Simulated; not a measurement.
# Ta6S: the cost of one run

Program: an electronic-structure code. Level of theory: DFT PBE+D3(BJ), scalar-relativistic, plane waves, PAW. These are calculated values, not measurements.

6 further runs of the same task are left out: 6 set aside as unsound or not needed.

## Step 1: The system as given

It takes space group Im-3m (No. 229, cubic). The conventional cell has a = 3.285 Å, b = 3.285 Å, c = 3.285 Å, α = 90.00°, β = 90.00°, γ = 90.00°. Around Ta (site symmetry m-3m) lie 8 Ta at 2.84 Å.

Coordinates:

```
Ta
1.0
    -1.64250    1.64250    1.64250
     1.64250   -1.64250    1.64250
     1.64250    1.64250   -1.64250
Ta
1
Direct
  0.00000 0.00000 0.00000
```

This cell was relaxed beforehand with the same method: volume 17.72 Å³/atom, gap on the mesh none (metal).

## Step 2: Plan of the scan

Atoms count from 1 in the order of the input.

S is moved over the surface cell at a fixed height above a rigid substrate; the origin of the map has the adsorbate above Ta6; the height is held at 3.00 Å.

- position of S7 along the first surface vector, from above Ta6: 9 values from 0.000 to 0.889, periodic
- position of S7 along the second surface vector, from above Ta6: 9 values from 0.000 to 0.889, periodic

Nothing else is relaxed. Points are written as (first, second).

The two vectors of the plane (Å): (4.646, 0.000, 0.000); (-2.323, 4.023, 0.000).

## Step 3: The run at (0/9, 0/9) of the map's two axes

The cell repeats along c, and a dipole correction in the vacuum removes the field between the copies.

Contents of input.yaml:

```yaml
crystal:
  lattice:
    - [4.6456887174, 0.0, 0.0]
    - [-2.3228443587, 4.0232844473, 0.0]
    - [0.0, 0.0, 21.4864858301]
  atoms:
    - { symbol: Ta, position: [0.6666666667, 0.3333333333, 0.1861635277] }
    - { symbol: Ta, position: [0.3333333333, 0.6666666667, 0.2302981175] }
    - { symbol: Ta, position: [0.0, 0.0, 0.2744327073] }
    - { symbol: Ta, position: [0.6666666667, 0.3333333333, 0.3174995567] }
    - { symbol: Ta, position: [0.3333333333, 0.6666666667, 0.356298319] }
    - { symbol: Ta, position: [0.0, 0.0, 0.394968535] }
    - { symbol: S, position: [0.0, 0.0, 0.5345911808] }
basis:
  ecutwfc: 420
kpoints:
  mp_grid: { grid: [6, 6, 1] }
hamiltonian:
  xc: pbe
  pseudopotentials: { kind: paw, paw: { folder: soft_1 } }
  dispersion: d3bj
scf:
  occupations: { method: gaussian, width: 0.1 }
output:
  forces: true
  eigenvalues: true
efield:
  axis: 3
  dipole_correction: true
  ramp_width: 0.04
```

On the command line:

```sh
$ dft run input.yaml --threads 1 --pin off --max-ram 3072MiB --backend cpu --events-out ev --progress --plain --runs-dir out
```

Q: Estimate wall time and peak memory on 1 thread of Arm Neoverse V2, shared host.

About 17 s, with a peak of 0.49 GiB.
